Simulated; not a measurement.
# F3N (nitrogen trifluoride) at RPA@PBE/cc-pVTZ

Aim: the electronic atomisation energy of F3N (nitrogen trifluoride) at RPA@PBE/cc-pVTZ, from 3 runs. 

The calculation is run with an electronic-structure code.

### 1 The structure to begin with

F3N: 4 atoms, total charge 0, spin state singlet. As SMILES, `FN(F)F`. The coordinates come from a PBE0-D4/def2-TZVP relaxation.

Bond lengths: F1–N2 1.360 Å, N2–F3 1.360 Å, N2–F4 1.360 Å. Angles: F1–N2–F3 102.1°, F1–N2–F4 102.1°, F3–N2–F4 102.1°.

### 2 A single-point energy at RPA@PBE/cc-pVTZ

run.yaml

```yaml
crystal:
  periodic: [false, false, false]
  atoms:
    - {symbol: F, position_ang: [0.614010, 0.000340, 1.066930]}
    - {symbol: N, position_ang: [0.353420, -0.074150, -0.266250]}
    - {symbol: F, position_ang: [-0.636280, -1.006490, -0.312240]}
    - {symbol: F, position_ang: [-0.331150, 1.080310, -0.488440]}
basis:
  gaussian:
    orbitals: cc-pVTZ
hamiltonian:
  xc: {name: PBE}
correlation:
  method: rpa
  frozen_orbitals: {F: 1, "N": 1}
accuracy: high
```

Command:

```sh
$ dft run run.yaml --threads 1 --pin off --max-ram 3480MiB --events-out events.jsonl --progress --plain --runs-dir runs
```

The program printed:

```text
Warning: RAYON_NUM_THREADS=1 ignored (pool sized by the plan → 1); use --threads N
Functional definition: PBE
  name "PBE"
  parameter kappa = 0.804
  parameter beta = 0.06672455060314922
  exchange = pbe_x(kappa = kappa, mu = beta*pi^2/3)
  correlation = pbe_c(beta = beta)
2075 factors; integrals over basis functions are off by at most 3.4e-9 eV
mean field evaluation 1: about -9628.5890 eV, gradient 3.8e1 eV
mean field evaluation 2: about -9628.5806 eV, gradient 3.8e1 eV
mean field evaluation 4: about -9629.9764 eV, gradient 1.2e1 eV
mean field evaluation 8: about -9630.2467 eV, gradient 9.2e-2 eV
mean field evaluation 16: about -9630.2467 eV, gradient 2.2e-6 eV
mean field -9630.24666429 eV, -353.9050372969 hartree, gradient 6.4e-8 eV, S^2 0.000000; 0 other end points of the search recorded, 0 dependent functions left out
4 core orbitals not correlated: weight in the atoms' cores, before any rotation towards them, 1.000 or more for the frozen orbitals, at most 0.000 for the correlated occupied ones
reference -9595.14924203 eV, -352.6152308188 hartree; 13, 13 occupied and 103, 103 virtual orbitals, 2075 factors
Total energy: -9634.49567039 eV, -354.0611853912 hartree
```

Run time: 5.7 s. Hardware: 1 thread of Intel Xeon 6975P-C (Granite Rapids), shared host; peak memory 0.43 GiB.

### 3 The F atom at the same level

molecule.yaml

```yaml
crystal:
  periodic: [false, false, false]
  atoms:
    - {symbol: F, position_ang: [0.000000, 0.000000, 0.000000]}
basis:
  gaussian: {orbitals: cc-pVTZ}
hamiltonian: {xc: {name: PBE}}
accuracy: high
correlation: {method: rpa, frozen_orbitals: {F: 1}}
magnetization: {spin_polarized: true, initial_magnetization: 1}
```

Run the same way, it converges to -99.73284 Eh (log not shown).

### 4 The N atom at the same level

in.yaml

```yaml
basis:
  gaussian: {orbitals: cc-pVTZ}
crystal:
  periodic: [false, false, false]
  atoms:
    - {symbol: N, position_ang: [0.000000, 0.000000, 0.000000]}
magnetization: {spin_polarized: true, initial_magnetization: 3}
hamiltonian: {xc: {name: PBE}}
correlation: {method: rpa, frozen_orbitals: {"N": 1}}
accuracy: high
```

Command:

```sh
$ dft run in.yaml --threads 1 --pin off --max-ram 3480MiB --events-out events.jsonl --progress --plain --runs-dir runs
```

The program printed:

```text
Warning: RAYON_NUM_THREADS=1 ignored (pool sized by the plan → 1); use --threads N
Functional definition: PBE
  name "PBE"
  parameter kappa = 0.804
  parameter beta = 0.06672455060314922
  exchange = pbe_x(kappa = kappa, mu = beta*pi^2/3)
  correlation = pbe_c(beta = beta)
299 factors; integrals over basis functions are off by at most 2.3e-9 eV
mean field evaluation 1: about -1483.5346 eV, gradient 8.4e0 eV
mean field evaluation 2: about -1483.5342 eV, gradient 8.4e0 eV
mean field evaluation 4: about -1483.8281 eV, gradient 3.9e-2 eV
mean field evaluation 8: about -1483.8280 eV, gradient 1.3e-4 eV
mean field -1483.82803500 eV, -54.5296745115 hartree, gradient 3.4e-9 eV, S^2 3.751955; 0 other end points of the search recorded, 0 dependent functions left out
1 core orbitals not correlated: weight in the atoms' cores, before any rotation towards them, 1.000 or more for the frozen orbitals, at most 0.000 for the correlated occupied ones
reference -1480.20986008 eV, -54.3967090358 hartree; 4, 1 occupied and 25, 28 virtual orbitals, 299 factors
Total energy: -1485.50124049 eV, -54.5911636793 hartree
```

Run time: 0.28 s. Hardware: 1 thread of Intel Xeon 6975P-C (Granite Rapids), shared host.

### 5 Summary of results

Level: RPA@PBE/cc-pVTZ, 4 core orbitals frozen.

| quantity | value |
| --- | --- |
| molecule: total energy | -354.06119 Eh |
| molecule: RPA correlation energy (valence) | -1446.0 mEh |
| F atom: total energy | -99.73284 Eh |
| F atom: RPA correlation energy (valence) | -333.9 mEh |
| F atom: ⟨S²⟩ | 0.751 |
| N atom: total energy | -54.59116 Eh |
| N atom: RPA correlation energy (valence) | -194.5 mEh |
| N atom: ⟨S²⟩ | 3.752 |
| electronic atomisation energy | 7.388 eV |

What this shows: Taking the molecule apart into free atoms costs 7.39 eV (713 kJ/mol), before zero-point energy and without spin-orbit coupling.
